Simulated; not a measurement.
**GaB2As3: from a guess to a relaxed structure**

The task: take a trial cell of GaB2As3 to zero force and stress.

Method: DFT PBE, scalar-relativistic, plane waves, PAW.

2 further runs of the same task are left out: 1 that didn't finish, 1 set aside as unsound or not needed.

### 1 Starting point

Symmetry: P6mm, No. 183, hexagonal system. The conventional cell has a = 4.885 Å, b = 4.885 Å, c = 4.997 Å, α = 90.00°, β = 90.00°, γ = 120.00°. Ga (site symmetry 6mm) has 2 As at 2.46 to 2.54 Å as nearest neighbours. B (site symmetry 3m) has 1 As at 2.15 Å as nearest neighbours. Around As (site symmetry 3m) lie 1 B at 2.15 Å. Around As (site symmetry 6mm) lie 2 Ga at 2.46 to 2.54 Å.

Coordinates:

```cif
data_structure
_symmetry_space_group_name_H-M 'P6mm'
_symmetry_Int_Tables_number 183
_cell_length_a 4.8847
_cell_length_b 4.8847
_cell_length_c 4.9972
_cell_angle_alpha 90.000
_cell_angle_beta 90.000
_cell_angle_gamma 120.000
_cell_volume 103.26
loop_
_atom_site_label
_atom_site_type_symbol
_atom_site_symmetry_multiplicity
_atom_site_Wyckoff_symbol
_atom_site_fract_x
_atom_site_fract_y
_atom_site_fract_z
_atom_site_occupancy
Ga1 Ga 1 a 0.00000 0.00000 0.10349 1
B1 B 2 b 0.33333 0.66667 0.44240 1
As1 As 2 b 0.33333 0.66667 0.87256 1
As2 As 1 a 0.00000 0.00000 0.61119 1
```

A structure generator made this guess: random cell by space group and Wyckoff sites (P6mm, No. 183). Its size is a rough estimate.

### 2 A first look at the guess

File input.yaml:

```yaml
crystal:
  lattice:
    - [4.88470308, 0.0, 0.0]
    - [-2.44235154, 4.23027695, 0.0]
    - [0.0, 0.0, 4.99715554]
  atoms:
    - { symbol: Ga, position: [0.0, 0.0, 0.10349261] }
    - { symbol: B, position: [0.33333333, 0.66666667, 0.44240174] }
    - { symbol: B, position: [0.66666667, 0.33333333, 0.44240174] }
    - { symbol: As, position: [0.33333333, 0.66666667, 0.87255919] }
    - { symbol: As, position: [0.66666667, 0.33333333, 0.87255919] }
    - { symbol: As, position: [0.0, 0.0, 0.61118725] }
basis:
  ecutwfc: 420
kpoints:
  mp_grid: { grid: [6, 6, 4] }
hamiltonian:
  xc: pbe
scf:
  occupations: { method: gaussian, width: 0.1 }
  lower_state_search: "off"
output:
  forces: true
  stress: true
  eigenvalues: true
```

Command:

```console
dft run input.yaml --threads 1 --pin off --max-ram 2560MiB --backend cpu --events-out ev --progress --plain --runs-dir out
```

The program printed, cut to the lines that bear on the results:

```text
Warning: RAYON_NUM_THREADS=1 ignored (pool sized by the plan → 1); use --threads N
[...]
Pseudopotentials: kind: paw
Pseudopotential: Ga, paw, valence charge 13, recommended cutoff 420 eV (normal), Ga.paw
Pseudopotential: B, paw, valence charge 3, recommended cutoff 420 eV (normal), B.paw
Pseudopotential: As, paw, valence charge 15, recommended cutoff 420 eV (normal), As.paw
Functional definition: PBE
[...]
Crystal: 6 atoms, lattice volume = 103.259 Å³
Basis set: ecut = 420 eV, 2051 PW (Γ), exchange–correlation on 72×72×72 points (8 copies of the dense FFT grid, shifted against one another)
Bands: 39, of which v1, the nominal top of the filled ones, is band 32 counted from 1 (31 counted from 0)
Symmetry: 12 space group operations
[...]
SCF converged after 8 iterations
Free energy (F): -18655.648402 eV
[...]
E sigma→0 (E₀):  -18655.640323 eV
Entropy (-TS):   -0.016159 eV (-2.693 meV/atom)
Fermi energy:    9.571832 eV
[...]
--- Forces (eV/Å), atoms counted from 1 ---
  atom   1  Ga     0.00000000     0.00000000     1.07220670
  atom   2  B     -0.00000000    -0.00000000     0.19894907
  atom   3  B      0.00000000     0.00000000     0.19894907
  atom   4  As     0.00000000     0.00000000     0.14062595
  atom   5  As     0.00000000    -0.00000000     0.14062595
  atom   6  As    -0.00000000     0.00000000    -1.75134388
[...]
--- Stress (GPa, compression-positive) ---
       -4.942045       0.000000      -0.000000
        0.000000      -4.942045       0.000000
       -0.000000       0.000000      -1.528746
  P = ⅓ Tr σ = -3.8043 GPa (-38.043 kbar)
--- Band table (eV; the first three rows and the last of 21) ---
[...]
```

Run time: 6.9 s. Hardware: 1 thread of Arm Neoverse V2, shared host; peak memory 0.34 GiB.

The probe gives pressure -3.8 GPa, largest force 1.75 eV/Å, gap on this mesh none (metal). A cheap, loose relaxation comes first.

(Continued in part 2 of 3.)
